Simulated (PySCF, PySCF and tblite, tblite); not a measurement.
# C12H14O: conformers and averaged spectra

Aim: find the conformers of C12H14O (`O=C(c1ccccc1)C1CCCC1`), weigh them, and average their properties.

Programs: PySCF 2.14.0 with density-fitted response routines of our own, and tblite 0.8.0. All values are computed, except where a source is named. Atoms count from 0 throughout.

### Step 1. The molecule as given

27 atoms, charge 0, multiplicity 1; geometry from: MMFF94s geometry.

Bonds of the start (Å): C10–C11 1.52, C10–H21 1.09, C10–H22 1.08, C11–C12 1.52, C11–H23 1.10, C11–H24 1.10, C12–H25 1.09, C12–H26 1.10, C1–C2 1.52, C1–C8 1.52, C2–C3 1.40, C2–C7 1.39, C3–C4 1.40, C3–H13 1.08, C4–C5 1.39, C4–H14 1.09, C5–C6 1.39, C5–H15 1.09, C6–C7 1.39, C6–H16 1.09, C7–H17 1.10, C8–C12 1.55, C8–C9 1.54, C8–H18 1.09 and more.

### Step 2. GFN2-xTB relaxation, conformer 1

Job settings and geometry (Å):

```
{"job": {"xc": "GFN2-xTB", "basis": "xTB", "kind": "relax"}, "charge": 0, "multiplicity": 1}
O     -0.010100     2.134500    -0.610800
C      0.134600     0.932800    -0.455700
C      1.504800     0.427800    -0.040000
C      2.489300     1.386900     0.232500
C      3.770000     0.972300     0.628600
C      4.065800    -0.383100     0.716500
C      3.092400    -1.330000     0.432500
C      1.814000    -0.925600     0.059300
C     -0.993500    -0.075600    -0.640400
C     -2.251000     0.546800    -1.287100
C     -3.421000    -0.155700    -0.625200
C     -2.959900    -0.279700     0.817400
C     -1.490400    -0.656100     0.705700
H      2.275100     2.442700     0.165500
H      4.529300     1.727500     0.841400
H      5.065600    -0.697500     1.026900
H      3.329900    -2.388600     0.514500
H      1.076000    -1.708700    -0.160000
H     -0.645800    -0.870000    -1.296500
H     -2.313300     1.627700    -1.103000
H     -2.256600     0.406600    -2.372000
H     -4.350900     0.413400    -0.715300
H     -3.563600    -1.138800    -1.050800
H     -3.538300    -1.024200     1.377500
H     -3.050600     0.693600     1.329800
H     -0.929600    -0.306600     1.570600
H     -1.391900    -1.746100     0.667000
```

Started as:

```
$ OMP_NUM_THREADS=1 python ens_run.py task.json out
```

This one command runs the whole study; its stages follow in the order run.

Standard output:

```text
step      E/eV     max force
  0   -1003.77559    1.060
  1   -1003.81956    0.748
  2   -1003.83425    0.326
  3   -1003.84377    0.288
  4   -1003.85012    0.175
  5   -1003.85343    0.141
  6   -1003.85745    0.158
  7   -1003.86121    0.138
  8   -1003.86442    0.123
  9   -1003.86678    0.107
 10   -1003.86874    0.126
 11   -1003.87052    0.114
 12   -1003.87213    0.085
 13   -1003.87351    0.079
 14   -1003.87458    0.061
 15   -1003.87528    0.051
 16   -1003.87569    0.042
 17   -1003.87599    0.037
 18   -1003.87599    0.037
 19   -1003.87614    0.038
 20   -1003.87642    0.046
 21   -1003.87652    0.042
 22   -1003.87669    0.056
 23   -1003.87695    0.059
 24   -1003.87706    0.032
 25   -1003.87719    0.034
 26   -1003.87734    0.052
 27   -1003.87751    0.048
 28   -1003.87767    0.027
 29   -1003.87783    0.032
 30   -1003.87799    0.054
 31   -1003.87816    0.055
 32   -1003.87831    0.038
 33   -1003.87847    0.037
 34   -1003.87865    0.042
 35   -1003.87884    0.052
 36   -1003.87898    0.036
 37   -1003.87906    0.018
 38   -1003.87912    0.020
 39   -1003.87920    0.033
 40   -1003.87930    0.042
 41   -1003.87944    0.038
 42   -1003.87956    0.027
 43   -1003.87968    0.032
 44   -1003.87980    0.030
 45   -1003.87994    0.028
 46   -1003.88010    0.034
 47   -1003.88025    0.037
 48   -1003.88037    0.033
 49   -1003.88049    0.026
 50   -1003.88061    0.029
 51   -1003.88075    0.035
 52   -1003.88089    0.029
 53   -1003.88101    0.027
 54   -1003.88112    0.025
 55   -1003.88122    0.033
 56   -1003.88132    0.034
 57   -1003.88141    0.022
 58   -1003.88151    0.024
 59   -1003.88162    0.024
 60   -1003.88174    0.035
 61   -1003.88187    0.032
 62   -1003.88198    0.021
 63   -1003.88208    0.021
 64   -1003.88219    0.028
 65   -1003.88232    0.035
 66   -1003.88248    0.032
 67   -1003.88265    0.033
 68   -1003.88285    0.027
 69   -1003.88309    0.037
 70   -1003.88344    0.053
 71   -1003.88390    0.063
 72   -1003.88435    0.055
 73   -1003.88466    0.035
 74   -1003.88485    0.035
 75   -1003.88495    0.034
 76   -1003.88509    0.027
 77   -1003.88519    0.020
 78   -1003.88529    0.016
 79   -1003.88535    0.016
 80   -1003.88542    0.015
 81   -1003.88547    0.013
 82   -1003.88552    0.012
 83   -1003.88557    0.015
 84   -1003.88562    0.014
 85   -1003.88568    0.013
 86   -1003.88573    0.014
 87   -1003.88577    0.016
 88   -1003.88581    0.016
 89   -1003.88586    0.016
 90   -1003.88590    0.016
 91   -1003.88594    0.015
 92   -1003.88598    0.014
 93   -1003.88603    0.015
 94   -1003.88608    0.014
 95   -1003.88612    0.014
 96   -1003.88614    0.013
 97   -1003.88617    0.011
 98   -1003.88620    0.012
 99   -1003.88623    0.010
100   -1003.88625    0.009
101   -1003.88626    0.008
102   -1003.88627    0.008
103   -1003.88629    0.008
104   -1003.88630    0.008
105   -1003.88631    0.009
106   -1003.88633    0.009
107   -1003.88634    0.009
108   -1003.88636    0.008
109   -1003.88637    0.010
110   -1003.88639    0.010
111   -1003.88640    0.009
112   -1003.88642    0.008
113   -1003.88644    0.008
114   -1003.88645    0.011
115   -1003.88648    0.014
116   -1003.88650    0.013
117   -1003.88654    0.012
118   -1003.88658    0.011
119   -1003.88662    0.015
120   -1003.88666    0.017
121   -1003.88671    0.012
122   -1003.88675    0.013
123   -1003.88680    0.014
124   -1003.88686    0.019
125   -1003.88692    0.017
126   -1003.88695    0.010
127   -1003.88697    0.010
128   -1003.88699    0.008
129   -1003.88700    0.008
130   -1003.88702    0.006
131   -1003.88703    0.005
132   -1003.88703    0.005
133   -1003.88703    0.005
134   -1003.88704    0.003
```

It took 1.5 s on 1 thread of Arm Neoverse V1, shared host.

The energy fell by 0.111 eV, and the atoms moved 0.19 Å (root mean square).

### Step 3. GFN2-xTB relaxation, conformer 2

Job settings and geometry (Å):

```
{"job": {"xc": "GFN2-xTB", "basis": "xTB", "kind": "relax"}, "charge": 0, "multiplicity": 1}
O     -0.168200    -1.448900    -1.456100
C      0.031600    -0.402000    -0.841400
C      1.431100    -0.145300    -0.321700
C      1.764400     1.026900     0.370600
C      3.075300     1.208900     0.833600
C      4.046800     0.247000     0.571000
C      3.721400    -0.906800    -0.130000
C      2.418400    -1.099200    -0.569300
C     -1.068300     0.607900    -0.556500
C     -1.617300     0.488600     0.868900
C     -2.621000    -0.653300     0.783600
C     -3.216200    -0.578900    -0.615200
C     -2.323200     0.372500    -1.407200
H      1.040800     1.792100     0.596700
H      3.334100     2.122300     1.375400
H      5.067800     0.400400     0.934600
H      4.479700    -1.660200    -0.322200
H      2.167300    -2.019400    -1.119600
H     -0.686700     1.615100    -0.768400
H     -0.840400     0.289900     1.623400
H     -2.131900     1.422500     1.150100
H     -2.107500    -1.609600     0.919800
H     -3.378500    -0.569600     1.575300
H     -4.246600    -0.204000    -0.590700
H     -3.243200    -1.566400    -1.070000
H     -2.102900    -0.029000    -2.405800
H     -2.846400     1.324900    -1.562000
```

Standard output:

```text
step      E/eV     max force
  0   -1003.72609    1.530
  1   -1003.76893    1.624
  2   -1003.79261    0.366
  3   -1003.80125    0.234
  4   -1003.80916    0.199
  5   -1003.81216    0.140
  6   -1003.81515    0.125
  7   -1003.81847    0.154
  8   -1003.82123    0.112
  9   -1003.82350    0.104
 10   -1003.82549    0.123
 11   -1003.82726    0.113
 12   -1003.82877    0.098
 13   -1003.83014    0.087
 14   -1003.83137    0.089
 15   -1003.83228    0.056
 16   -1003.83282    0.048
 17   -1003.83319    0.050
 18   -1003.83359    0.063
 19   -1003.83401    0.063
 20   -1003.83441    0.048
 21   -1003.83479    0.043
 22   -1003.83519    0.041
 23   -1003.83558    0.038
 24   -1003.83558    0.038
 25   -1003.83573    0.034
 26   -1003.83591    0.029
 27   -1003.83600    0.031
 28   -1003.83613    0.024
 29   -1003.83626    0.024
 30   -1003.83636    0.025
 31   -1003.83644    0.020
 32   -1003.83654    0.025
 33   -1003.83669    0.036
 34   -1003.83691    0.040
 35   -1003.83715    0.048
 36   -1003.83737    0.036
 37   -1003.83757    0.030
 38   -1003.83779    0.042
 39   -1003.83804    0.041
 40   -1003.83826    0.031
 41   -1003.83844    0.021
 42   -1003.83858    0.023
 43   -1003.83872    0.029
 44   -1003.83888    0.027
 45   -1003.83904    0.026
 46   -1003.83924    0.035
 47   -1003.83947    0.046
 48   -1003.83969    0.044
 49   -1003.83986    0.034
 50   -1003.83998    0.025
 51   -1003.84009    0.023
 52   -1003.84019    0.019
 53   -1003.84028    0.018
 54   -1003.84036    0.025
 55   -1003.84046    0.028
 56   -1003.84058    0.026
 57   -1003.84071    0.024
 58   -1003.84081    0.021
 59   -1003.84090    0.023
 60   -1003.84100    0.028
 61   -1003.84113    0.028
 62   -1003.84126    0.024
 63   -1003.84139    0.023
 64   -1003.84152    0.024
 65   -1003.84165    0.025
 66   -1003.84181    0.026
 67   -1003.84198    0.033
 68   -1003.84220    0.039
 69   -1003.84250    0.038
 70   -1003.84292    0.048
 71   -1003.84342    0.046
 72   -1003.84392    0.049
 73   -1003.84444    0.051
 74   -1003.84504    0.058
 75   -1003.84576    0.059
 76   -1003.84647    0.076
 77   -1003.84657    0.095
 78   -1003.84741    0.051
 79   -1003.84777    0.043
 80   -1003.84874    0.061
 81   -1003.84923    0.075
 82   -1003.85031    0.092
 83   -1003.85114    0.085
 84   -1003.85218    0.077
 85   -1003.85261    0.142
 86   -1003.85407    0.088
 87   -1003.85546    0.079
 88   -1003.85776    0.080
 89   -1003.85955    0.106
 90   -1003.86210    0.129
 91   -1003.86622    0.143
 92   -1003.86786    0.357
 93   -1003.87075    0.159
 94   -1003.87285    0.130
 95   -1003.87546    0.093
 96   -1003.87694    0.138
 97   -1003.87819    0.094
 98   -1003.87948    0.054
 99   -1003.88012    0.045
100   -1003.88063    0.046
101   -1003.88094    0.041
102   -1003.88122    0.035
103   -1003.88151    0.029
104   -1003.88171    0.033
105   -1003.88191    0.030
106   -1003.88205    0.023
107   -1003.88216    0.020
108   -1003.88225    0.018
109   -1003.88232    0.019
110   -1003.88239    0.016
111   -1003.88246    0.016
112   -1003.88253    0.014
113   -1003.88260    0.017
114   -1003.88267    0.018
115   -1003.88276    0.019
116   -1003.88288    0.025
117   -1003.88303    0.027
118   -1003.88321    0.025
119   -1003.88339    0.025
120   -1003.88353    0.022
121   -1003.88364    0.025
122   -1003.88374    0.033
123   -1003.88385    0.029
124   -1003.88398    0.037
125   -1003.88410    0.025
126   -1003.88421    0.023
127   -1003.88431    0.022
128   -1003.88443    0.022
129   -1003.88458    0.027
130   -1003.88475    0.036
131   -1003.88494    0.034
132   -1003.88515    0.029
133   -1003.88533    0.022
134   -1003.88549    0.027
135   -1003.88564    0.031
136   -1003.88579    0.029
137   -1003.88596    0.027
138   -1003.88613    0.026
139   -1003.88632    0.025
140   -1003.88653    0.026
141   -1003.88673    0.030
142   -1003.88689    0.025
143   -1003.88703    0.022
144   -1003.88715    0.021
145   -1003.88724    0.018
146   -1003.88731    0.017
147   -1003.88735    0.013
148   -1003.88739    0.013
149   -1003.88744    0.013
150   -1003.88748    0.013
151   -1003.88752    0.012
152   -1003.88755    0.010
153   -1003.88758    0.010
154   -1003.88761    0.009
155   -1003.88763    0.010
156   -1003.88764    0.008
157   -1003.88765    0.008
158   -1003.88766    0.007
159   -1003.88767    0.006
160   -1003.88768    0.006
161   -1003.88769    0.008
162   -1003.88770    0.006
163   -1003.88770    0.006
164   -1003.88771    0.006
165   -1003.88773    0.008
166   -1003.88774    0.008
167   -1003.88777    0.010
168   -1003.88779    0.014
169   -1003.88782    0.013
170   -1003.88785    0.013
171   -1003.88788    0.009
172   -1003.88790    0.009
173   -1003.88792    0.009
174   -1003.88794    0.007
175   -1003.88795    0.007
176   -1003.88796    0.006
177   -1003.88797    0.006
178   -1003.88798    0.006
179   -1003.88799    0.007
180   -1003.88800    0.007
181   -1003.88801    0.005
182   -1003.88802    0.005
183   -1003.88803    0.007
184   -1003.88804    0.008
185   -1003.88806    0.009
186   -1003.88808    0.009
187   -1003.88810    0.012
188   -1003.88814    0.016
189   -1003.88817    0.018
190   -1003.88821    0.013
191   -1003.88824    0.011
192   -1003.88828    0.013
193   -1003.88832    0.015
194   -1003.88838    0.017
195   -1003.88844    0.017
196   -1003.88850    0.015
197   -1003.88855    0.014
198   -1003.88860    0.016
199   -1003.88865    0.013
200   -1003.88871    0.017
201   -1003.88877    0.016
202   -1003.88883    0.017
203   -1003.88890    0.019
204   -1003.88899    0.020
205   -1003.88907    0.020
206   -1003.88914    0.017
207   -1003.88921    0.015
208   -1003.88929    0.015
209   -1003.88934    0.015
210   -1003.88939    0.014
211   -1003.88943    0.013
212   -1003.88946    0.015
213   -1003.88950    0.014
214   -1003.88953    0.010
215   -1003.88955    0.009
216   -1003.88956    0.009
217   -1003.88957    0.013
218   -1003.88958    0.011
219   -1003.88959    0.007
220   -1003.88960    0.005
221   -1003.88961    0.008
222   -1003.88962    0.006
223   -1003.88962    0.005
224   -1003.88963    0.004
```

Wall time 2.5 s (1 thread of Arm Neoverse V1, shared host).

Gain 0.164 eV; displacement 0.48 Å root mean square.

### Step 4. GFN2-xTB relaxation, conformer 3

Job settings and geometry (Å):

```
{"job": {"xc": "GFN2-xTB", "basis": "xTB", "kind": "relax"}, "charge": 0, "multiplicity": 1}
O     -0.305600     1.036700    -1.780600
C     -0.004000     0.262500    -0.892600
C      1.443100     0.196300    -0.444600
C      1.876400    -0.606700     0.593300
C      3.227200    -0.626600     0.970200
C      4.138700     0.174000     0.278100
C      3.713200     0.991600    -0.767600
C      2.370300     1.006200    -1.122200
C     -1.025000    -0.640200    -0.192200
C     -2.333000    -0.761200    -1.001300
C     -3.279400     0.245200    -0.375000
C     -2.970300     0.113200     1.107700
C     -1.455700    -0.039100     1.169800
H      1.202500    -1.249800     1.158800
H      3.564100    -1.249800     1.781300
H      5.190800     0.165500     0.576100
H      4.424300     1.617700    -1.294700
H      2.040600     1.638000    -1.944800
H     -0.605300    -1.637900    -0.081500
H     -2.199400    -0.586600    -2.072900
H     -2.743100    -1.763500    -0.876400
H     -3.051100     1.263200    -0.722600
H     -4.318100     0.037900    -0.586600
H     -3.455000    -0.787500     1.512800
H     -3.313600     0.982200     1.686800
H     -0.991800     0.933900     1.341200
H     -1.160700    -0.688600     1.991900
```

Standard output:

```text
step      E/eV     max force
  0   -1003.77608    1.184
  1   -1003.81237    0.488
  2   -1003.82468    0.255
  3   -1003.83352    0.210
  4   -1003.83757    0.215
  5   -1003.84055    0.106
  6   -1003.84388    0.133
  7   -1003.84685    0.137
  8   -1003.84957    0.115
  9   -1003.85186    0.093
 10   -1003.85406    0.103
 11   -1003.85610    0.091
 12   -1003.85791    0.098
 13   -1003.85952    0.075
 14   -1003.86092    0.079
 15   -1003.86192    0.053
 16   -1003.86249    0.042
 17   -1003.86281    0.037
 18   -1003.86281    0.037
 19   -1003.86295    0.031
 20   -1003.86329    0.033
 21   -1003.86340    0.036
 22   -1003.86366    0.048
 23   -1003.86391    0.051
 24   -1003.86406    0.033
 25   -1003.86420    0.028
 26   -1003.86436    0.026
 27   -1003.86448    0.028
 28   -1003.86459    0.024
 29   -1003.86468    0.020
 30   -1003.86476    0.020
 31   -1003.86484    0.026
 32   -1003.86491    0.029
 33   -1003.86499    0.026
 34   -1003.86510    0.029
 35   -1003.86522    0.023
 36   -1003.86532    0.016
 37   -1003.86537    0.013
 38   -1003.86541    0.016
 39   -1003.86547    0.018
 40   -1003.86554    0.020
 41   -1003.86561    0.016
 42   -1003.86566    0.014
 43   -1003.86570    0.014
 44   -1003.86574    0.015
 45   -1003.86580    0.015
 46   -1003.86586    0.019
 47   -1003.86592    0.018
 48   -1003.86598    0.018
 49   -1003.86605    0.020
 50   -1003.86613    0.024
 51   -1003.86623    0.028
 52   -1003.86634    0.025
 53   -1003.86647    0.024
 54   -1003.86660    0.026
 55   -1003.86672    0.034
 56   -1003.86683    0.029
 57   -1003.86691    0.017
 58   -1003.86699    0.017
 59   -1003.86707    0.021
 60   -1003.86715    0.027
 61   -1003.86723    0.021
 62   -1003.86730    0.016
 63   -1003.86737    0.015
 64   -1003.86742    0.022
 65   -1003.86749    0.025
 66   -1003.86757    0.023
 67   -1003.86767    0.026
 68   -1003.86777    0.026
 69   -1003.86787    0.025
 70   -1003.86797    0.026
 71   -1003.86807    0.021
 72   -1003.86814    0.017
 73   -1003.86819    0.015
 74   -1003.86823    0.015
 75   -1003.86826    0.015
 76   -1003.86830    0.013
 77   -1003.86833    0.010
 78   -1003.86836    0.011
 79   -1003.86838    0.012
 80   -1003.86841    0.011
 81   -1003.86843    0.009
 82   -1003.86844    0.009
 83   -1003.86846    0.007
 84   -1003.86847    0.008
 85   -1003.86848    0.006
 86   -1003.86849    0.008
 87   -1003.86850    0.009
 88   -1003.86851    0.008
 89   -1003.86852    0.010
 90   -1003.86854    0.007
 91   -1003.86855    0.009
 92   -1003.86857    0.010
 93   -1003.86859    0.008
 94   -1003.86861    0.008
 95   -1003.86863    0.009
 96   -1003.86865    0.012
 97   -1003.86868    0.013
 98   -1003.86873    0.016
 99   -1003.86878    0.020
100   -1003.86883    0.021
101   -1003.86890    0.020
102   -1003.86900    0.021
103   -1003.86915    0.028
104   -1003.86940    0.038
105   -1003.86981    0.053
106   -1003.87042    0.065
107   -1003.87122    0.073
108   -1003.87182    0.124
109   -1003.87032    0.312
110   -1003.87273    0.050
111   -1003.87313    0.047
112   -1003.87404    0.077
113   -1003.87477    0.098
114   -1003.87558    0.065
115   -1003.87605    0.060
116   -1003.87655    0.036
117   -1003.87697    0.035
118   -1003.87736    0.048
119   -1003.87765    0.038
120   -1003.87805    0.037
121   -1003.87848    0.055
122   -1003.87884    0.034
123   -1003.87913    0.035
124   -1003.87935    0.028
125   -1003.87953    0.029
126   -1003.87969    0.029
127   -1003.87983    0.063
128   -1003.87997    0.027
129   -1003.88010    0.021
130   -1003.88018    0.021
131   -1003.88029    0.019
132   -1003.88038    0.017
133   -1003.88045    0.017
134   -1003.88051    0.014
135   -1003.88056    0.011
136   -1003.88060    0.011
137   -1003.88063    0.011
138   -1003.88066    0.009
139   -1003.88068    0.009
140   -1003.88070    0.007
141   -1003.88072    0.007
142   -1003.88074    0.008
143   -1003.88076    0.007
144   -1003.88077    0.008
145   -1003.88079    0.009
146   -1003.88080    0.008
147   -1003.88082    0.009
148   -1003.88083    0.007
149   -1003.88085    0.006
150   -1003.88085    0.006
151   -1003.88086    0.005
152   -1003.88087    0.005
153   -1003.88087    0.004
154   -1003.88088    0.004
155   -1003.88088    0.003
```

Wall time 1.8 s (1 thread of Arm Neoverse V1, shared host).

Relaxing gained 0.105 eV and moved the atoms by 0.38 Å on average (rms).

### Step 5. GFN2-xTB relaxation, conformer 4

Job settings and geometry (Å):

```
{"job": {"xc": "GFN2-xTB", "basis": "xTB", "kind": "relax"}, "charge": 0, "multiplicity": 1}
O      0.597200    -1.903200     2.093400
C      0.268100    -1.117800     1.181300
C      1.378800    -0.494200     0.407200
C      1.296000     0.821600    -0.101000
C      2.365300     1.348800    -0.807500
C      3.510200     0.591000    -1.037700
C      3.602900    -0.699900    -0.531400
C      2.541500    -1.236200     0.198300
C     -1.193400    -0.836800     0.914700
C     -1.630300    -0.764500    -0.548800
C     -2.861700     0.126200    -0.525400
C     -2.503400     1.189100     0.502100
C     -1.723200     0.447400     1.589700
H      0.432900     1.438100     0.077000
H      2.303500     2.374300    -1.198500
H      4.344400     1.014000    -1.582100
H      4.502300    -1.289700    -0.684400
H      2.614300    -2.255400     0.595200
H     -1.746600    -1.676600     1.361500
H     -0.859200    -0.324000    -1.197300
H     -1.860200    -1.749300    -0.950400
H     -3.088700     0.556800    -1.503200
H     -3.725200    -0.435600    -0.173100
H     -3.390900     1.686500     0.903700
H     -1.865100     1.962200     0.041200
H     -0.939300     1.070900     2.014900
H     -2.390200     0.182600     2.403600
```

Standard output:

```text
step      E/eV     max force
  0   -1003.67051    2.426
  1   -1003.71083    2.392
  2   -1003.75201    0.271
  3   -1003.75889    0.224
  4   -1003.76815    0.157
  5   -1003.77043    0.123
  6   -1003.77432    0.110
  7   -1003.77605    0.086
  8   -1003.77822    0.101
  9   -1003.77994    0.110
 10   -1003.78171    0.130
 11   -1003.78332    0.101
 12   -1003.78500    0.100
 13   -1003.78666    0.105
 14   -1003.78815    0.079
 15   -1003.78925    0.086
 16   -1003.79002    0.060
 17   -1003.79067    0.075
 18   -1003.79126    0.073
 19   -1003.79171    0.057
 20   -1003.79199    0.037
 21   -1003.79199    0.037
 22   -1003.79211    0.035
 23   -1003.79243    0.037
 24   -1003.79252    0.036
 25   -1003.79272    0.032
 26   -1003.79289    0.043
 27   -1003.79305    0.026
 28   -1003.79325    0.029
 29   -1003.79346    0.036
 30   -1003.79362    0.036
 31   -1003.79381    0.038
 32   -1003.79404    0.033
 33   -1003.79426    0.029
 34   -1003.79443    0.026
 35   -1003.79455    0.025
 36   -1003.79468    0.027
 37   -1003.79482    0.032
 38   -1003.79494    0.023
 39   -1003.79504    0.022
 40   -1003.79514    0.022
 41   -1003.79525    0.025
 42   -1003.79534    0.023
 43   -1003.79539    0.014
 44   -1003.79543    0.013
 45   -1003.79546    0.015
 46   -1003.79551    0.017
 47   -1003.79555    0.019
 48   -1003.79558    0.015
 49   -1003.79561    0.012
 50   -1003.79564    0.011
 51   -1003.79567    0.012
 52   -1003.79569    0.009
 53   -1003.79570    0.007
 54   -1003.79571    0.007
 55   -1003.79572    0.008
 56   -1003.79574    0.010
 57   -1003.79575    0.011
 58   -1003.79577    0.009
 59   -1003.79578    0.006
 60   -1003.79578    0.005
 61   -1003.79579    0.005
 62   -1003.79580    0.006
 63   -1003.79580    0.005
 64   -1003.79581    0.005
 65   -1003.79581    0.004
 66   -1003.79582    0.004
```

It took 0.78 s on 1 thread of Arm Neoverse V1, shared host.

Relaxing gained 0.125 eV and moved the atoms by 0.07 Å on average (rms).

(Part 1 of 3 ends here.)
